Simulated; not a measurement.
# AsS3: one candidate structure, part 2 of 2

Where does AsS3 go from the start given, Cu3Pd type (P4/mmm, No. 123)?

DFT PBE, scalar-relativistic, plane waves, PAW.

### 4 Coarse relaxation (candidate A)

input.yaml reads:

```yaml
crystal:
  lattice:
    - [4.6212766865, 0.0, 0.0]
    - [0.0, 4.6212766865, 0.0]
    - [0.0, 0.0, 3.1330304849]
  atoms:
    - { symbol: As, position: [0.0, 0.0, 0.0] }
    - { symbol: S, position: [0.0, 0.5, 0.5] }
    - { symbol: S, position: [0.5, 0.0, 0.5] }
    - { symbol: S, position: [0.5, 0.5, 0.0] }
basis:
  ecutwfc: 420
kpoints:
  mp_grid: { grid: [4, 4, 6] }
hamiltonian:
  xc: pbe
scf:
  occupations: { method: gaussian, width: 0.1 }
  lower_state_search: "off"
output:
  forces: true
  stress: true
  eigenvalues: true
relax:
  adjacent_minimum: "off"
  f_tol: 0.04
  max_steps: 70
  cell: { stress_tol: 0.4 }
```

Command:

```sh
> dft run input.yaml --threads 1 --pin off --max-ram 2560MiB --backend cpu --events-out ev --progress --plain --runs-dir out
```

The log of the run (excerpt; [...] marks lines left out):

```text
Warning: RAYON_NUM_THREADS=1 ignored (pool sized by the plan → 1); use --threads N
[...]
Pseudopotentials: kind: paw
Pseudopotential: As, paw, valence charge 15, recommended cutoff 420 eV (normal), As.paw
Pseudopotential: S, paw, valence charge 6, recommended cutoff 420 eV (normal), S.paw
Functional definition: PBE
[...]
Crystal: 4 atoms, lattice volume = 66.910 Å³
Basis set: ecut = 420 eV, 1299 PW (Γ), exchange–correlation on 64×64×48 points (8 copies of the dense FFT grid, shifted against one another)
Bands: 21, of which v1, the nominal top of the filled ones, is band 17 counted from 1 (16 counted from 0)
Symmetry: 16 space group operations
Space group: P4/mmm (ITA 123), of the structure as read, at distance tolerance 4.1e-5 Å
k-points: 24 of 96
[...]
SCF iter   1: F=—  HF=-7559.061417 eV  |F-HF|=—  |Δ(HF+E_count)|=         —  Δρ=3.24e-3  dr2=1.09e-2  ethr=1.77e-3  ⟨swp⟩=7.5  Hψ=5262  notcnv=0  defer=1
[...]
  atom   3  S      0.00000000    -0.00000000     0.00000000
  atom   4  S     -0.00000000    -0.00000000     0.00000000
[...]
--- Stress (GPa, compression-positive) ---
        0.053641       0.000000       0.000000
        0.000000       0.053641       0.000000
        0.000000       0.000000      -0.261223
  P = ⅓ Tr σ = -0.0513 GPa (-0.513 kbar)
--- Band table (eV; the first three rows and the last of 24) ---
[... band rows left out ...]
[...]
--- Relaxed structure (3 steps of the walk, 3 accepted, 1 SCFs on fresh bases) ---
  F+E_penalty+E_count = -7559.08493956 eV   max|allowed force component| = 8.875e-31 eV/Å   (the final SCF, on the basis selected at the relaxed cell)
  cell:  # Å, volume = 66.7136 Å³
    - [4.548494906733284, 1.3153990371734916e-33, 0.0]
    - [1.3153990371734916e-33, 4.548494906733284, 0.0]
    - [0.0, 0.0, 3.224624647151117]
  atoms:
    - { symbol: As, position: [6.959445975708469e-36, -6.918747461230641e-37, 0.0] }
    - { symbol: S, position: [7.732717750787342e-37, 0.5, 0.5] }
    - { symbol: S, position: [0.5, 2.238418296280525e-36, 0.5] }
    - { symbol: S, position: [0.5, 0.5, 0.0] }
```

It took 8.1 s on 1 thread of Arm Neoverse V2, shared host; peak memory 0.34 GiB.

Step by step:

```csv
step,E - E(step 1) (eV/cell),largest force component (eV/Å),pressure (GPa),volume (Å³)
1,0.0000,0.0000,-0.44,66.91
2,-0.0216,0.0000,0.44,66.37
3,-0.0246,0.0000,-0.05,66.71
4,-0.0246,0.0000,-0.05,66.71
```

Step 1 is the start. Step 4 repeats the geometry before it on a plane-wave basis chosen anew for that cell, so its energy need not be comparable with the rows above.

|  | before | after | change |
| --- | --- | --- | --- |
| a (Å) | 4.621 | 4.548 | -1.6 % |
| b (Å) | 4.621 | 4.548 | -1.6 % |
| c (Å) | 3.133 | 3.225 | +2.9 % |
| volume (Å³/atom) | 16.73 | 16.68 | -0.3 % |
| shortest distance (Å) | 2.792 | 2.788 | -0.1 % |
| space group (0.01 Å) | P4/mmm | P4/mmm | same |

The run keeps the 16 symmetry operations of the start, so it could not have lowered the symmetry.

### 5 Full relaxation (candidate A)

input.yaml reads:

```yaml
crystal:
  lattice:
    - [4.5484949067, 0.0, 0.0]
    - [0.0, 4.5484949067, 0.0]
    - [0.0, 0.0, 3.2246246472]
  atoms:
    - { symbol: As, position: [0.0, 0.0, 0.0] }
    - { symbol: S, position: [0.0, 0.5, 0.5] }
    - { symbol: S, position: [0.5, 0.0, 0.5] }
    - { symbol: S, position: [0.5, 0.5, 0.0] }
basis:
  ecutwfc: 420
kpoints:
  mp_grid: { grid: [10, 10, 14] }
hamiltonian:
  xc: pbe
scf:
  occupations: { method: gaussian, width: 0.1 }
output:
  forces: true
  stress: true
  eigenvalues: true
relax:
  adjacent_minimum: "off"
  f_tol: 0.01
  max_steps: 80
  cell: { stress_tol: 0.05 }
```

Command:

```sh
> dft run input.yaml --threads 1 --pin off --max-ram 2560MiB --backend cpu --events-out ev --progress --plain --runs-dir out
```

The log of the run (excerpt; [...] marks lines left out):

```text
Warning: RAYON_NUM_THREADS=1 ignored (pool sized by the plan → 1); use --threads N
[...]
[... 4 set-up lines as earlier in the session ...]
[...]
Crystal: 4 atoms, lattice volume = 66.714 Å³
Basis set: ecut = 420 eV, 1283 PW (Γ), exchange–correlation on 64×64×48 points (8 copies of the dense FFT grid, shifted against one another)
Bands: 21, of which v1, the nominal top of the filled ones, is band 17 counted from 1 (16 counted from 0)
[... 2 set-up lines as earlier in the session ...]
k-points: 168 of 1400
[...]
SCF iter   1: F=—  HF=-7559.118762 eV  |F-HF|=—  |Δ(HF+E_count)|=         —  Δρ=2.65e-3  dr2=6.23e-3  ethr=1.77e-3  ⟨swp⟩=7.8  Hψ=36952  notcnv=0  defer=1
[...]
  atom   3  S     -0.00000000     0.00000000     0.00000000
  atom   4  S      0.00000000     0.00000000     0.00000000
[...]
--- Stress (GPa, compression-positive) ---
       -0.010073       0.000000       0.000000
        0.000000      -0.010073       0.000000
        0.000000       0.000000      -0.016612
  P = ⅓ Tr σ = -0.0123 GPa (-0.123 kbar)
--- Band table (eV; the first three rows and the last of 168) ---
[... band rows left out ...]
[...]
--- Relaxed structure (3 steps of the walk, 3 accepted, 1 SCFs on fresh bases) ---
  F+E_penalty+E_count = -7559.11925171 eV   max|allowed force component| = 2.761e-30 eV/Å   (the final SCF, on the basis selected at the relaxed cell)
  cell:  # Å, volume = 66.5777 Å³
    - [4.539523833861024, -2.159915031344636e-34, 0.0]
    - [-2.159915031344636e-34, 4.539523833861024, 0.0]
    - [0.0, 0.0, 3.230784903547286]
  atoms:
    - { symbol: As, position: [-9.526980822795258e-35, -1.0585534247550287e-35, 0.0] }
    - { symbol: S, position: [3.175660274265086e-35, 0.5, 0.5] }
    - { symbol: S, position: [0.5, 1.0585534247550288e-35, 0.5] }
    - { symbol: S, position: [0.5, 0.5, 0.0] }
```

Run time: 50 s. Hardware: 1 thread of Arm Neoverse V2, shared host; peak memory 0.5 GiB.

Step by step:

| step | energy from step 1 (eV/cell) | largest force component (eV/Å) | pressure (GPa) | volume (Å³) |
| --- | --- | --- | --- | --- |
| 1 | 0.0000 | 0.0000 | -0.19 | 66.71 |
| 2 | -0.0001 | 0.0000 | 0.08 | 66.51 |
| 3 | -0.0003 | 0.0000 | -0.01 | 66.58 |
| 4 | -0.0003 | 0.0000 | -0.01 | 66.58 |

Step 1 is the start. Step 4 repeats the geometry before it on a plane-wave basis chosen anew for that cell, so its energy need not be comparable with the rows above.

|  | before | after | change |
| --- | --- | --- | --- |
| a (Å) | 4.548 | 4.540 | -0.2 % |
| b (Å) | 4.548 | 4.540 | -0.2 % |
| c (Å) | 3.225 | 3.231 | +0.2 % |
| volume (Å³/atom) | 16.68 | 16.64 | -0.2 % |
| shortest distance (Å) | 2.788 | 2.786 | -0.1 % |
| space group (0.01 Å) | P4/mmm | P4/mmm | same |

Forces and stress were held to the start's 16 operations: a distortion of lower symmetry was not tested.

### 6 Results

What follows sums up all 2 parts.

Formation energies count from the elements, computed with the same settings in runs not shown here.

Rows marked E are candidates relaxed earlier by the same steps.

```
candidate                               start  space group at the end  atoms  volume (Å³/atom)  energy above the lowest (meV/atom)  gap on the mesh (eV)  formation energy (eV/atom)
       E2    anti-Li3N type (P6/mmm, No. 191)                  P6/mmm      4             22.18                                 0.0                  0.00                      +0.781
        A        Cu3Pd type (P4/mmm, No. 123)                  P4/mmm      4             16.64                                19.3                  0.00                      +0.800
       E1  Cu3Au (L1_2) type (Pm-3m, No. 221)                   Pm-3m      4             16.88                               200.9                  0.00                      +0.982
```

E2 (P6/mmm) is lowest, 19 meV/atom under A. The ranking holds among these candidates alone. The lowest formation energy here, +0.78 eV/atom, is positive, so the elements lie lower than the structures tried; another structure of the compound can lie lower. Spin polarisation is off in the runs that give these values; a magnetic solution could lie lower.
